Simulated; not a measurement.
# Tl6Ir: one candidate of a structure search, part 3 of 3

Aim: relax a trial structure of Tl6Ir and see where it ends.

DFT PBE, scalar-relativistic, plane waves, PAW.

## 4. Spin check on a coarse mesh

Input file input.yaml:

```yaml
crystal:
  lattice:
    - [0.0, 5.0864950308, 5.0864950308]
    - [5.0864950308, 0.0, 5.0864950308]
    - [5.0864950308, 5.0864950308, 0.0]
  atoms:
    - { symbol: Tl, position: [0.266973248, 0.733026752, 0.733026752] }
    - { symbol: Tl, position: [0.733026752, 0.266973248, 0.266973248] }
    - { symbol: Tl, position: [0.733026752, 0.266973248, 0.733026752] }
    - { symbol: Tl, position: [0.266973248, 0.733026752, 0.266973248] }
    - { symbol: Tl, position: [0.733026752, 0.733026752, 0.266973248] }
    - { symbol: Tl, position: [0.266973248, 0.266973248, 0.733026752] }
    - { symbol: Ir, position: [0.0, 0.0, 0.0], spin: 1.0 }
basis:
  ecutwfc: 420
kpoints:
  mp_grid: { grid: [4, 4, 4] }
hamiltonian:
  xc: pbe
scf:
  occupations: { method: gaussian, width: 0.1 }
  lower_state_search: "off"
output:
  forces: true
  stress: true
  eigenvalues: true
  populations: true
magnetization:
  spin_polarized: true
```

Command:

```
dft run input.yaml --threads 1 --pin off --max-ram 2560MiB --backend cpu --events-out ev --progress --plain --runs-dir out
```

The log of the run, cut to the lines that bear on the results:

```text
[...]
SCF converged after 20 iterations
Magnetization: 0.0000 μB (47.5000 up, 47.5000 down)
Absolute magnetization: 0.0000 μB (∫|ρ↑−ρ↓|, with the PAW one-centre terms)
Spin contamination: 0.0000 ħ² per cell (⟨S²⟩ above its minimum at these occupations)
[...]
Free energy (F): -80598.106135 eV
[...]
E sigma→0 (E₀):  -80598.079409 eV
Entropy (-TS):   -0.053452 eV (-7.636 meV/atom)
Fermi energy:    7.196542 eV
[...]
        0.000000       0.000000      -0.026922
  P = ⅓ Tr σ = -0.0269 GPa (-0.269 kbar)
--- Band table (eV; the first three rows and the last of 16) ---
[...]
--- Löwdin populations: 7 sites ---
  site symbol       q [e]    m [muB]
     0     Tl     12.9990     0.0000
     1     Tl     12.9990     0.0000
     2     Tl     12.9990     0.0000
     3     Tl     12.9990     0.0000
     4     Tl     12.9990     0.0000
     5     Tl     12.9990     0.0000
     6     Ir     16.8106    -0.0000
  spilling = 0.002058 (of n_electrons = 95.000000)
```

It took 15 s on 1 thread of Intel Xeon 6975P-C (Granite Rapids), shared host; peak memory 0.67 GiB.

Site by site:

```csv
atom,Löwdin electrons
Tl1,13.00
Tl2,13.00
Tl3,13.00
Tl4,13.00
Tl5,13.00
Tl6,13.00
Ir7,16.81
```

The Löwdin counts miss 0.20 of the 95 electrons, which the atomic orbitals do not span, so they are no charges.

The same cell is solved with trial moments on Ir. The largest site moment that stays is 0.00 μB and the cell's total 0.00 μB. The workflow keeps spin only above 0.25 μB on a site, so the next run goes without spin.

## 5. Full relaxation

The end of the coarse run is made exact in the group found at a tolerance of 0.06 Å and reduced to its primitive cell.

input.yaml: that of step 4 with these lines changed.

```diff
@@ -12,3 +12,3 @@
     - { symbol: Tl, position: [0.266973248, 0.266973248, 0.733026752] }
-    - { symbol: Ir, position: [0.0, 0.0, 0.0], spin: 1.0 }
+    - { symbol: Ir, position: [0.0, 0.0, 0.0] }
 basis:
@@ -16,3 +16,3 @@
 kpoints:
-  mp_grid: { grid: [4, 4, 4] }
+  mp_grid: { grid: [6, 6, 6] }
 hamiltonian:
@@ -21,3 +21,2 @@
   occupations: { method: gaussian, width: 0.1 }
-  lower_state_search: "off"
 output:
@@ -26,4 +25,6 @@
   eigenvalues: true
-  populations: true
-magnetization:
-  spin_polarized: true
+relax:
+  adjacent_minimum: "off"
+  f_tol: 0.01
+  max_steps: 80
+  cell: { stress_tol: 0.05 }
```

Command:

```
dft run input.yaml --threads 1 --pin off --max-ram 2560MiB --backend cpu --events-out ev --progress --plain --runs-dir out
```

The log of the run:

```text
Warning: RAYON_NUM_THREADS=1 ignored (pool sized by the plan → 1); use --threads N
[... 9 set-up lines as earlier in the session ...]
Crystal: 7 atoms, lattice volume = 263.200 Å³
Basis set: ecut = 420 eV, 5065 PW (Γ), exchange–correlation on 100×100×100 points (8 copies of the dense FFT grid, shifted against one another)
Bands: 57, of which v1, the nominal top of the filled ones, is band 48 counted from 1 (47 counted from 0)
[... 1 set-up line as earlier in the session ...]
Space group: Fm-3m (ITA 225), of the structure as read, at distance tolerance 6.4e-5 Å
k-points: 16 of 216
[... 8 set-up lines as earlier in the session ...]
SCF iter   1: F=—  HF=-80598.108940 eV  |F-HF|=—  |Δ(HF+E_count)|=         —  Δρ=5.93e-3  dr2=2.85e-1  ethr=1.77e-3  ⟨swp⟩=6.0  Hψ=3111  notcnv=0
preconditioner: auto → LDOS  [insulator: Δε(μ)=0.113 eV  Ē_g=11.250 eV  σ=0.100 eV  W_gap=0.52  n_scr=58 (ndim 8)  ℏωp=21.3 eV  f_vac=0.139  D(μ)=8.24/eV (n_scr^D=58)  ε∞_Penn≈4.6  β→1.0]
SCF iter   2: F=—  HF=-80598.088380 eV  |F-HF|=—  |Δ(HF+E_count)|=   2.06e-2  Δρ=2.42e-3  dr2=3.67e-2  ethr=3.00e-4  ⟨swp⟩=1.1  Hψ=1058  notcnv=0  defer=4
SCF iter   3: F=—  HF=-80598.087816 eV  |F-HF|=—  |Δ(HF+E_count)|=   5.64e-4  Δρ=1.56e-3  dr2=1.47e-2  ethr=3.86e-5  ⟨swp⟩=2.0  Hψ=1572  notcnv=0  defer=4
SCF iter   4: F=—  HF=-80598.084625 eV  |F-HF|=—  |Δ(HF+E_count)|=   3.19e-3  Δρ=3.52e-4  dr2=4.62e-4  ethr=1.55e-5  ⟨swp⟩=2.0  Hψ=1580  notcnv=0  defer=4
SCF iter   5: F=—  HF=-80598.084642 eV  |F-HF|=—  |Δ(HF+E_count)|=   1.64e-5  Δρ=8.42e-5  dr2=3.37e-5  ethr=4.87e-7  ⟨swp⟩=2.0  Hψ=1585  notcnv=0  defer=4
SCF iter   6: F=—  HF=-80598.084478 eV  |F-HF|=—  |Δ(HF+E_count)|=   1.64e-4  Δρ=2.61e-5  dr2=3.55e-6  ethr=3.55e-8  ⟨swp⟩=2.0  Hψ=1106  notcnv=0  defer=4
SCF iter   7: F=—  HF=-80598.084482 eV  |F-HF|=—  |Δ(HF+E_count)|=   4.11e-6  Δρ=6.73e-6  dr2=3.45e-7  ethr=3.74e-9  ⟨swp⟩=3.0  Hψ=1748  notcnv=0  defer=4
SCF iter   8: F=-80598.084482 eV  HF=-80598.084482 eV  |F-HF|=4.70e-9  |Δ(HF+E_count)|=   2.29e-7  Δρ=3.22e-6  dr2=4.46e-8  ethr=1.05e-10  ⟨swp⟩=8.9  Hψ=3733  notcnv=0
SCF 1 converged in 8 iterations: F = -80598.084482 eV  dr2 = 4.46e-8
relax step   1: F+E_penalty+E_count = -80598.08448215 eV  Δ(F+E_penalty+E_count) = +0.000e0 eV  max|allowed force component| = 2.684e-2 eV/Å  Δτ_max = 0.0000 Å  P = +0.030 GPa  Ω = 263.200 Å³  (8 SCF iters, dr2 threshold 1.00e-7 eV, accepted)
Crystal: 7 atoms, lattice volume = 263.812 Å³
[... 2 set-up lines as earlier in the session ...]
iter 1 solved again at ethr=4.77e-7 eV; its pass at ethr=3.10e-3 eV (dr2=4.53e-4 eV) is discarded
SCF iter   1: F=—  HF=-80598.084829 eV  |F-HF|=—  |Δ(HF+E_count)|=         —  Δρ=3.21e-4  dr2=5.09e-4  ethr=4.77e-7  ⟨swp⟩=2.2  Hψ=3380  notcnv=0
preconditioner: auto → LDOS  [metal: Δε(μ)=0.068 eV  Ē_g=11.238 eV  σ=0.100 eV  W_gap=0.36  n_scr=58 (ndim 8)  ℏωp=21.3 eV  f_vac=0.149  D(μ)=9.01/eV (n_scr^D=64)  β→1.0]
SCF iter   2: F=—  HF=-80598.084807 eV  |F-HF|=—  |Δ(HF+E_count)|=   2.19e-5  Δρ=9.72e-5  dr2=7.79e-5  ethr=4.77e-7  ⟨swp⟩=1.8  Hψ=935  notcnv=0
SCF iter   3: F=—  HF=-80598.084800 eV  |F-HF|=—  |Δ(HF+E_count)|=   7.24e-6  Δρ=6.15e-5  dr2=1.51e-5  ethr=8.20e-8  ⟨swp⟩=2.5  Hψ=1606  notcnv=0
SCF iter   4: F=—  HF=-80598.084622 eV  |F-HF|=—  |Δ(HF+E_count)|=   1.78e-4  Δρ=1.77e-5  dr2=1.47e-6  ethr=1.59e-8  ⟨swp⟩=2.0  Hψ=1576  notcnv=0
SCF iter   5: F=—  HF=-80598.084622 eV  |F-HF|=—  |Δ(HF+E_count)|=   2.57e-7  Δρ=3.48e-6  dr2=5.70e-8  ethr=1.54e-9  ⟨swp⟩=2.0  Hψ=1598  notcnv=0
SCF iter   6: F=-80598.084622 eV  HF=-80598.084622 eV  |F-HF|=4.74e-9  |Δ(HF+E_count)|=   1.35e-8  Δρ=2.04e-6  dr2=1.48e-8  ethr=4.74e-11  ⟨swp⟩=4.2  Hψ=3288  notcnv=0
SCF 2 converged in 6 iterations: F = -80598.084622 eV  dr2 = 1.48e-8
relax step   2: F+E_penalty+E_count = -80598.08462157 eV  Δ(F+E_penalty+E_count) = -1.394e-4 eV  max|allowed force component| = 1.523e-2 eV/Å  Δτ_max = 0.0044 Å  P = +0.037 GPa  Ω = 263.812 Å³  energy of the carried Pulay correction = -1.395e-4 eV  (6 SCF iters, dr2 threshold 4.50e-8 eV, accepted)
Crystal: 7 atoms, lattice volume = 263.887 Å³
iter 1 solved again at ethr=2.29e-8 eV; its pass at ethr=3.10e-3 eV (dr2=2.17e-5 eV) is discarded
SCF iter   1: F=—  HF=-80598.084816 eV  |F-HF|=—  |Δ(HF+E_count)|=         —  Δρ=6.19e-5  dr2=1.98e-5  ethr=2.29e-8  ⟨swp⟩=2.1  Hψ=3298  notcnv=0
preconditioner: auto → LDOS  [metal: Δε(μ)=0.065 eV  Ē_g=11.236 eV  σ=0.100 eV  W_gap=0.35  n_scr=58 (ndim 8)  ℏωp=21.3 eV  f_vac=0.149  D(μ)=9.06/eV (n_scr^D=64)  β→1.0]
SCF iter   2: F=—  HF=-80598.084812 eV  |F-HF|=—  |Δ(HF+E_count)|=   4.09e-6  Δρ=1.93e-5  dr2=3.29e-6  ethr=2.09e-8  ⟨swp⟩=1.2  Hψ=918  notcnv=0
SCF iter   3: F=—  HF=-80598.084669 eV  |F-HF|=—  |Δ(HF+E_count)|=   1.43e-4  Δρ=6.75e-6  dr2=2.76e-7  ethr=3.47e-9  ⟨swp⟩=1.8  Hψ=934  notcnv=0
SCF iter   4: F=—  HF=-80598.084669 eV  |F-HF|=—  |Δ(HF+E_count)|=   1.64e-8  Δρ=2.45e-6  dr2=1.59e-8  ethr=2.91e-10  ⟨swp⟩=3.0  Hψ=1663  notcnv=0
SCF iter   5: F=-80598.084669 eV  HF=-80598.084669 eV  |F-HF|=2.91e-11  |Δ(HF+E_count)|=   3.96e-9  Δρ=6.23e-7  dr2=2.17e-9  ethr=1.53e-11  ⟨swp⟩=4.0  Hψ=3159  notcnv=0
SCF 3 converged in 5 iterations: F = -80598.084669 eV  dr2 = 2.17e-9
relax step   3: F+E_penalty+E_count = -80598.08466909 eV  Δ(F+E_penalty+E_count) = -4.752e-5 eV  max|allowed force component| = 2.071e-3 eV/Å  Δτ_max = 0.0010 Å  P = +0.014 GPa  Ω = 263.887 Å³  energy of the carried Pulay correction = -1.564e-4 eV  (5 SCF iters, dr2 threshold 1.45e-8 eV, accepted)
[... 1 set-up line as earlier in the session ...]
iter 1 solved again at ethr=1.14e-7 eV; its pass at ethr=3.10e-3 eV (dr2=1.08e-4 eV) is discarded
SCF iter   1: F=—  HF=-80598.084947 eV  |F-HF|=—  |Δ(HF+E_count)|=         —  Δρ=1.49e-5  dr2=2.32e-8  ethr=1.14e-7  ⟨swp⟩=3.1  Hψ=5677  notcnv=0
eigensolver tolerance schedule: the retry pair's looser diagonalisation over-reported the residual by 4641.59 of it (diagonalisation noise at 0.20 of the residual, at the tolerance the schedule requests for it); recorded, not acted on — ethr = c·dr2/N_el stays at c = 1.0e-1
preconditioner: auto → LDOS  [metal: Δε(μ)=0.066 eV  Ē_g=11.236 eV  σ=0.100 eV  W_gap=0.35  n_scr=58 (ndim 8)  ℏωp=21.3 eV  f_vac=0.149  D(μ)=9.06/eV (n_scr^D=64)  β→1.0]
SCF iter   2: F=—  HF=-80598.084817 eV  |F-HF|=—  |Δ(HF+E_count)|=   1.30e-4  Δρ=1.81e-6  dr2=7.86e-9  ethr=2.45e-11  ⟨swp⟩=3.5  Hψ=2282  notcnv=0
SCF iter   3: F=—  HF=-80598.084817 eV  |F-HF|=—  |Δ(HF+E_count)|=   4.09e-8  Δρ=6.60e-7  dr2=1.01e-9  ethr=8.28e-12  ⟨swp⟩=2.0  Hψ=1617  notcnv=0
SCF iter   4: F=—  HF=-80598.084817 eV  |F-HF|=—  |Δ(HF+E_count)|=   3.74e-8  Δρ=1.84e-7  dr2=1.99e-10  ethr=1.06e-12  ⟨swp⟩=2.0  Hψ=1607  notcnv=0
SCF iter   5: F=-80598.084817 eV  HF=-80598.084817 eV  |F-HF|=7.28e-11  |Δ(HF+E_count)|=   1.02e-9  Δρ=7.62e-8  dr2=4.67e-11  ethr=1.00e-12  ⟨swp⟩=4.9  Hψ=3089  notcnv=0
SCF 4 converged in 5 iterations: F = -80598.084817 eV  dr2 = 4.67e-11
relax step   4: F+E_penalty+E_count = -80598.08481709 eV  Δ(F+E_penalty+E_count) = -1.480e-4 eV  max|allowed force component| = 2.060e-3 eV/Å  Δτ_max = 0.0000 Å  P = +0.014 GPa  Ω = 263.887 Å³  stress off target by 1.38e-2 GPa  SCF on the basis re-selected at this cell (its energy is not comparable with the rows above)  (5 SCF iters)
basis re-selected at this cell: Δ(F+E_penalty+E_count) = -1.480e-4 eV, ΔP = -0.000 GPa vs the last step (what re-selecting the basis moved, of the pressure what is left beyond the Pulay correction that the steps carried, after the strain that the cell walked since its last selection, with what the two solves' SCF thresholds leave and, on support functions, any second-order correction that the steps lacked; it is no measure of the basis error at this ecutwfc). This SCF's stress stands 1.38e-2 GPa from its target on what of the cell is left free (relax.cell.stress_tol is 5.00e-2 GPa) and its largest allowed force component is 2.06e-3 eV/Å (relax.f_tol is 1.00e-2 eV/Å): within both
SCF converged after 5 iterations
Free energy (F): -80598.084817 eV
Harris-Foulkes:  -80598.084817 eV  (|F-HF|=7.28e-11)
Internal energy: -80598.039533 eV  (E = F + TS)
E sigma→0 (E₀):  -80598.062175 eV
Entropy (-TS):   -0.045284 eV (-6.469 meV/atom)
Fermi energy:    7.226796 eV
--- Per-component energies (eV) ---
  E_band       = -586.271082
  E_kinetic    = 2625.864334
  E_local      = -10255.261047  (includes V_loc(G=0)·N_el)
  E_nonlocal   = 1977.893917
  E_hartree    = 4043.542722
  E_xc         = -1646.641008
  E_vxc        = -1145.415426  (∫ρ·V_xc dr)
  E_paw        = -70213.623255  (= ΣΔE_a)
  E_vpaw       = -1876.438944  (= ΣTr[D̂ρ^β])
  E_aug_tail   = 0.000262  (compensation charges beyond the density's cutoff)
  E_ewald      = -7129.815459
  E_smearing   = -0.045284  (= −TS)
  E_closure    = 0.000000  (closes the sum)
  Σ components = -80598.084817   (vs F -80598.084817, Δ=0.00e0)
--- Forces (eV/Å), atoms counted from 1 ---
  atom   1  Tl    -0.00206005    -0.00000000    -0.00000000
  atom   2  Tl     0.00206005     0.00000000     0.00000000
  atom   3  Tl    -0.00000000    -0.00206005    -0.00000000
  atom   4  Tl     0.00000000     0.00206005     0.00000000
  atom   5  Tl    -0.00000000    -0.00000000    -0.00206005
  atom   6  Tl     0.00000000     0.00000000     0.00206005
  atom   7  Ir     0.00000000    -0.00000000    -0.00000000
  max |Σ_I F_I| component: 1.91e-17 eV/Å
--- Stress (GPa, compression-positive) ---
        0.013803      -0.000000      -0.000000
       -0.000000       0.013803      -0.000000
       -0.000000      -0.000000       0.013803
  P = ⅓ Tr σ = 0.0138 GPa (0.138 kbar)
--- Band table (eV; the first three rows and the last of 16) ---
  k-point 0: bands = ["-84.1603", "-41.1077", "-41.1077", "-41.1077", "-4.8181", "-4.7167", "-4.7167", "-4.7167", "-4.5924", "-4.5924", "-4.5924", "-4.5720", "-4.5639", "-4.5639", "-4.5391", "-4.5391", "-4.5391", "-4.3578", "-4.3578", "-4.3578", "-4.3557", "-4.3557", "-4.3081", "-4.3081", "-4.2972", "-4.2972", "-4.2972", "-4.1721", "-4.1198", "-4.1198", "-4.1198", "-4.0393", "-4.0393", "-4.0393", "-1.6935", "1.4893", "1.4893", "1.4893", "2.1213", "2.1213", "3.2253", "4.6495", "4.6495", "4.6495", "6.2353", "6.2353", "6.2353", "6.5975", "6.5975", "7.1764", "7.1764", "7.1764", "10.2614", "10.4721", "11.1147", "11.1147", "11.1147"]
  k-point 1: bands = ["-84.1603", "-41.1077", "-41.1077", "-41.1077", "-4.7904", "-4.7025", "-4.6963", "-4.6963", "-4.6017", "-4.5803", "-4.5803", "-4.5624", "-4.5542", "-4.5542", "-4.5380", "-4.5380", "-4.5198", "-4.3678", "-4.3652", "-4.3652", "-4.3558", "-4.3558", "-4.3272", "-4.3120", "-4.3120", "-4.2849", "-4.2849", "-4.1840", "-4.1450", "-4.1450", "-4.1178", "-4.0611", "-4.0611", "-4.0514", "-1.5868", "0.9298", "1.4225", "1.4225", "2.1323", "2.1323", "3.7490", "4.7518", "4.7518", "4.7950", "5.7619", "5.7619", "6.0306", "7.1604", "7.1604", "7.2840", "7.4563", "7.4563", "10.6359", "10.6628", "10.6628", "10.7756", "11.2769"]
  k-point 2: bands = ["-84.1603", "-41.1077", "-41.1077", "-41.1077", "-4.7275", "-4.6550", "-4.6493", "-4.6493", "-4.6286", "-4.5767", "-4.5767", "-4.5390", "-4.5262", "-4.5262", "-4.5177", "-4.5177", "-4.4725", "-4.4076", "-4.3895", "-4.3725", "-4.3725", "-4.3507", "-4.3507", "-4.3208", "-4.3208", "-4.2728", "-4.2728", "-4.2191", "-4.1991", "-4.1991", "-4.1126", "-4.1126", "-4.1124", "-4.0744", "-1.2681", "0.0653", "1.3092", "1.3092", "2.1345", "2.1345", "4.2817", "4.9170", "4.9170", "5.2634", "5.5023", "5.5023", "5.7130", "7.3155", "7.3155", "7.6239", "8.6123", "8.6123", "9.8509", "9.8509", "10.1554", "11.6195", "11.7209"]
  k-point 15: bands = ["-84.1603", "-41.1077", "-41.1077", "-41.1077", "-4.6894", "-4.6624", "-4.5889", "-4.5776", "-4.5519", "-4.5451", "-4.5413", "-4.5207", "-4.5122", "-4.5069", "-4.4688", "-4.4603", "-4.4595", "-4.4369", "-4.3884", "-4.3765", "-4.3718", "-4.3530", "-4.3391", "-4.3361", "-4.3294", "-4.3151", "-4.3064", "-4.2545", "-4.2468", "-4.2377", "-4.2215", "-4.2082", "-4.1601", "-4.0737", "-0.7668", "-0.0915", "0.7204", "0.9374", "1.4968", "2.1720", "4.5475", "4.7912", "5.1128", "5.2060", "5.6311", "6.9298", "7.3631", "7.5669", "7.6505", "8.2355", "8.2973", "8.7874", "9.2423", "9.4012", "9.9583", "10.6506", "10.9439"]
--- Relaxed structure (3 steps of the walk, 3 accepted, 1 SCFs on fresh bases) ---
  F+E_penalty+E_count = -80598.08481709 eV   max|allowed force component| = 2.060e-3 eV/Å   (the final SCF, on the basis selected at the relaxed cell)
  cell:  # Å, volume = 263.8867 Å³
    - [-8.152595252632943e-34, 5.090915155249224, 5.090915155249224]
    - [5.090915155249224, -6.623983642764266e-34, 5.090915155249224]
    - [5.090915155249224, 5.090915155249224, -3.566760423026913e-34]
  atoms:
    - { symbol: Tl, position: [0.26664179123231, 0.7333582087676899, 0.7333582087676898] }
    - { symbol: Tl, position: [0.7333582087676898, 0.26664179123231013, 0.2666417912323101] }
    - { symbol: Tl, position: [0.7333582087676899, 0.26664179123231, 0.7333582087676898] }
    - { symbol: Tl, position: [0.26664179123231013, 0.7333582087676898, 0.2666417912323101] }
    - { symbol: Tl, position: [0.7333582087676899, 0.7333582087676899, 0.26664179123231] }
    - { symbol: Tl, position: [0.26664179123231013, 0.26664179123231013, 0.7333582087676898] }
    - { symbol: Ir, position: [3.045044253516695e-21, 3.349548678868334e-20, -1.5225221267583368e-20] }
```

It took 24 s on 1 thread of Intel Xeon 6975P-C (Granite Rapids), shared host; peak memory 0.62 GiB.

Step by step:

| step | energy from step 1 (eV/cell) | largest force component (eV/Å) | pressure (GPa) | volume (Å³) |
| --- | --- | --- | --- | --- |
| 1 | 0.0000 | 0.0268 | 0.03 | 263.20 |
| 2 | -0.0001 | 0.0152 | 0.04 | 263.81 |
| 3 | -0.0002 | 0.0021 | 0.01 | 263.89 |
| 4 | -0.0003 | 0.0021 | 0.01 | 263.89 |

Step 1 is the start. Step 4 repeats the geometry before it on a plane-wave basis chosen anew for that cell, so its energy need not be comparable with the rows above.

Lengths and angles in the start's conventional setting:

|  | before | after | change |
| --- | --- | --- | --- |
| a (Å) | 10.173 | 10.182 | +0.1 % |
| b (Å) | 10.173 | 10.182 | +0.1 % |
| c (Å) | 10.173 | 10.182 | +0.1 % |
| volume (Å³/atom) | 37.60 | 37.70 | +0.3 % |
| shortest distance (Å) | 2.716 | 2.715 | 0.0 % |
| space group (0.01 Å) | Fm-3m | Fm-3m | same |

Forces and stress were held to the start's 48 operations: a distortion of lower symmetry was not tested.

## 6. What came out

What follows sums up all 3 parts. Changes of volume or cell count from the first structure of part 1.

| quantity | value |
| --- | --- |
| symmetry at the end (tolerance 0.05 Å) | space group Fm-3m (No. 225) |
| conventional cell | a = 10.182 Å, b = 10.182 Å, c = 10.182 Å, α = 90.00°, β = 90.00°, γ = 90.00° |
| volume | 37.70 Å³/atom |
| energy over the elements | +0.31 eV/atom |
| gap on the mesh | none (metal) |

**Reading.** The space group Fm-3m (No. 225) is kept, and the volume per atom grows by 9.9 % from the first guess. The formation energy is positive, so the separate elements lie lower. No finished test with a distortion of lower symmetry is shown, so the end may be a saddle point. Spin-orbit coupling is left out for Ir, Tl. Other magnetic orders were not searched.
